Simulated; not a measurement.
# AlHSeF2: geometry optimisation

Aim: relax AlHSeF2 at this level.

Program: an electronic-structure code. Level of theory: RKS PBE0-D4/def2-SVPD. These are calculated values, not measurements.

## 1. The system as given

SMILES `[F][Al]([F])[SeH]`, 5 atoms, charge 0, spin multiplicity 1.

Atoms are counted from 1 here; the program's logs count them from 0.

Bond lengths: F1–Al2 1.682 Å, Al2–F3 1.683 Å, Al2–Se4 2.301 Å, Se4–H5 1.488 Å. Angles: F1–Al2–F3 119.3°, F1–Al2–Se4 119.3°, F3–Al2–Se4 121.4°, Al2–Se4–H5 89.3°.

Geometry (Å):

```
F     0.8083   -0.3525    2.0659
Al    0.3968   -0.2810    0.4363
F     1.2457   -1.2228   -0.6710
Se   -1.3200    1.0986   -0.2317
H    -1.0811    0.6840   -1.6408
```

## 2. Relaxation

Contents of input.yaml:

```yaml
crystal:
  periodic: [false, false, false]
  atoms:
    - { symbol: F, position_ang: [0.808315, -0.352521, 2.065867] }
    - { symbol: Al, position_ang: [0.396831, -0.280958, 0.436262] }
    - { symbol: F, position_ang: [1.245688, -1.222774, -0.671033] }
    - { symbol: Se, position_ang: [-1.319964, 1.098576, -0.2317] }
    - { symbol: H, position_ang: [-1.08107, 0.683976, -1.640795] }
basis:
  gaussian: { orbitals: def2-SVPD }
hamiltonian:
  xc: pbe0
  dispersion: d4
output:
  forces: true
relax:
  f_tol: 0.003
  max_steps: 120
```

Run with:

```console
$ dft run input.yaml --threads 1 --pin off --max-ram 2560MiB --backend cpu --events-out ev --progress --plain --runs-dir out
```

What it wrote:

```text
Warning: RAYON_NUM_THREADS=1 ignored (pool sized by the plan → 1); use --threads N
The last accepted step is kept in <dir> (removed where the run ends without a failure and the disk answers)
Engine: dft, aarch64-unknown-linux-gnu
Functional definition: PBE0
  parameter a = 0.25
  parameter kappa = 0.804
  parameter beta = 0.06672455060314922
  exchange = (1 - a)*pbe_x(kappa = kappa, mu = beta*pi^2/3) + a*exact_x
  correlation = pbe_c(beta = beta)
1171 factors; integrals over basis functions are off by at most 2.7e-4 eV
mean field evaluation 1: about -77367.9818 eV, gradient 5.0e1 eV
mean field evaluation 2: about -77359.7219 eV, gradient 9.0e1 eV
mean field evaluation 4: about -77372.0320 eV, gradient 2.1e0 eV
mean field evaluation 8: about -77372.0497 eV, gradient 2.9e-2 eV
mean field -77372.04974577 eV, -2843.3703834981 hartree, gradient 2.6e-5 eV, S^2 0.000000; 0 other end points of the search recorded, 0 dependent functions left out
the calculation of the forces begins
reference -77372.04979022 eV, -2843.3703851316 hartree; 33, 33 occupied and 86, 86 virtual orbitals, 1171 factors
relax step   1: F+E_penalty+E_count = -77372.13585882 eV  Δ(F+E_penalty+E_count) = +0.000e0 eV  max|allowed force component| = 5.128e-1 eV/Å  Δτ_max = 0.0000 Å  (25 SCF iters, accepted)
these checks for a lower state are left out or cut short: starts, cluster_reference, orbital_swaps, neighbouring_geometries, increment
1171 factors; integrals over basis functions are off by at most 2.6e-4 eV
mean field evaluation 16: about -77372.0508 eV, gradient 1.9e0 eV
mean field -77372.06032473 eV, -2843.3707722677 hartree, gradient 6.6e-6 eV, S^2 0.000000; 0 other end points of the search recorded, 0 dependent functions left out
the calculation of the forces begins
reference -77372.06036909 eV, -2843.3707738979 hartree; 33, 33 occupied and 86, 86 virtual orbitals, 1171 factors
relax step   2: F+E_penalty+E_count = -77372.14670583 eV  Δ(F+E_penalty+E_count) = -1.085e-2 eV  max|allowed force component| = 2.964e-1 eV/Å  Δτ_max = 0.0167 Å  (29 SCF iters, accepted)
these checks for a lower state are left out or cut short: starts, cluster_reference, orbital_swaps, neighbouring_geometries, increment
1171 factors; integrals over basis functions are off by at most 2.6e-4 eV
mean field -77372.06308875 eV, -2843.3708738437 hartree, gradient 6.5e-6 eV, S^2 0.000000; 0 other end points of the search recorded, 0 dependent functions left out
the calculation of the forces begins
reference -77372.06313303 eV, -2843.3708754708 hartree; 33, 33 occupied and 86, 86 virtual orbitals, 1171 factors
relax step   3: F+E_penalty+E_count = -77372.14964776 eV  Δ(F+E_penalty+E_count) = -2.942e-3 eV  max|allowed force component| = 6.468e-2 eV/Å  Δτ_max = 0.0173 Å  (28 SCF iters, accepted)
these checks for a lower state are left out or cut short: starts, cluster_reference, orbital_swaps, neighbouring_geometries, increment
1171 factors; integrals over basis functions are off by at most 2.6e-4 eV
mean field evaluation 32: about -77372.0634 eV, gradient 9.0e-2 eV
mean field -77372.06345989 eV, -2843.3708874826 hartree, gradient 6.4e-6 eV, S^2 0.000000; 0 other end points of the search recorded, 0 dependent functions left out
the calculation of the forces begins
reference -77372.06350415 eV, -2843.3708891092 hartree; 33, 33 occupied and 86, 86 virtual orbitals, 1171 factors
relax step   4: F+E_penalty+E_count = -77372.14999869 eV  Δ(F+E_penalty+E_count) = -3.509e-4 eV  max|allowed force component| = 1.892e-2 eV/Å  Δτ_max = 0.0106 Å  (30 SCF iters, accepted)
these checks for a lower state are left out or cut short: starts, cluster_reference, orbital_swaps, neighbouring_geometries, increment
1171 factors; integrals over basis functions are off by at most 2.6e-4 eV
mean field -77372.06352938 eV, -2843.3708900363 hartree, gradient 6.4e-6 eV, S^2 0.000000; 0 other end points of the search recorded, 0 dependent functions left out
the calculation of the forces begins
reference -77372.06357364 eV, -2843.3708916629 hartree; 33, 33 occupied and 86, 86 virtual orbitals, 1171 factors
relax step   5: F+E_penalty+E_count = -77372.15004905 eV  Δ(F+E_penalty+E_count) = -5.036e-5 eV  max|allowed force component| = 5.294e-3 eV/Å  Δτ_max = 0.0143 Å  (28 SCF iters, accepted)
these checks for a lower state are left out or cut short: starts, cluster_reference, orbital_swaps, neighbouring_geometries, increment
1171 factors; integrals over basis functions are off by at most 2.6e-4 eV
mean field -77372.06355611 eV, -2843.3708910186 hartree, gradient 6.4e-6 eV, S^2 0.000000; 0 other end points of the search recorded, 0 dependent functions left out
the calculation of the forces begins
reference -77372.06360037 eV, -2843.3708926453 hartree; 33, 33 occupied and 86, 86 virtual orbitals, 1171 factors
relax step   6: F+E_penalty+E_count = -77372.15007422 eV  Δ(F+E_penalty+E_count) = -2.516e-5 eV  max|allowed force component| = 6.348e-4 eV/Å  Δτ_max = 0.0056 Å  (29 SCF iters, accepted)
1171 factors; integrals over basis functions are off by at most 2.6e-4 eV
mean field evaluation 64: about -77372.0636 eV, gradient 1.4e-3 eV
mean field -77372.06355611 eV, -2843.3708910186 hartree, gradient 6.4e-6 eV, S^2 0.000000; 1 other end points of the search recorded, 0 dependent functions left out
the calculation of the forces begins
reference -77372.06360037 eV, -2843.3708926453 hartree; 33, 33 occupied and 86, 86 virtual orbitals, 1171 factors
Total energy: -77372.15011848 eV, -2843.3740721272 hartree
Atom 0 at     0.799708    -0.358332     2.047707 Å, force    -0.000044     0.000232    -0.000009 eV/Å
Atom 1 at     0.397213    -0.279359     0.435163 Å, force     0.000309    -0.000635    -0.000027 eV/Å
Atom 2 at     1.242398    -1.208692    -0.657813 Å, force    -0.000222     0.000269     0.000035 eV/Å
Atom 3 at    -1.298761     1.097114    -0.234864 Å, force    -0.000186     0.000154     0.000119 eV/Å
Atom 4 at    -1.090757     0.675567    -1.631591 Å, force     0.000143    -0.000020    -0.000119 eV/Å
Dipole moment:    -0.224083     0.160429    -0.214609 e Å
```

Wall time 37 s (1 thread of Arm Neoverse V2, shared host); peak memory 0.28 GiB.

The steps of the relaxation:

```
step  energy from step 1 (eV)  largest force component (eV/Å)
   1                   0.0000                          0.5128
   2                  -0.0108                          0.2964
   3                  -0.0138                          0.0647
   4                  -0.0141                          0.0189
   5                  -0.0142                          0.0053
   6                  -0.0142                          0.0006
```

Bonds that changed most:

```
   bond  before (Å)  after (Å)  change (Å)
 F1–Al2       1.682      1.664      -0.018
 Al2–F3       1.683      1.665      -0.018
Al2–Se4       2.301      2.285      -0.017
 Se4–H5       1.488      1.474      -0.014
```

## 3. What came out

| quantity | value |
| --- | --- |
| energy gained | 0.0142 eV |
| root mean square move | 0.018 Å |
| dipole moment | 1.68 D |

**Reading.** Bond lengths: F1–Al2 1.664 Å, Al2–F3 1.665 Å, Al2–Se4 2.285 Å, Se4–H5 1.474 Å. Angles: F1–Al2–F3 119.1°, F1–Al2–Se4 119.5°, F3–Al2–Se4 121.4°, Al2–Se4–H5 90.0°. No frequencies were computed here.
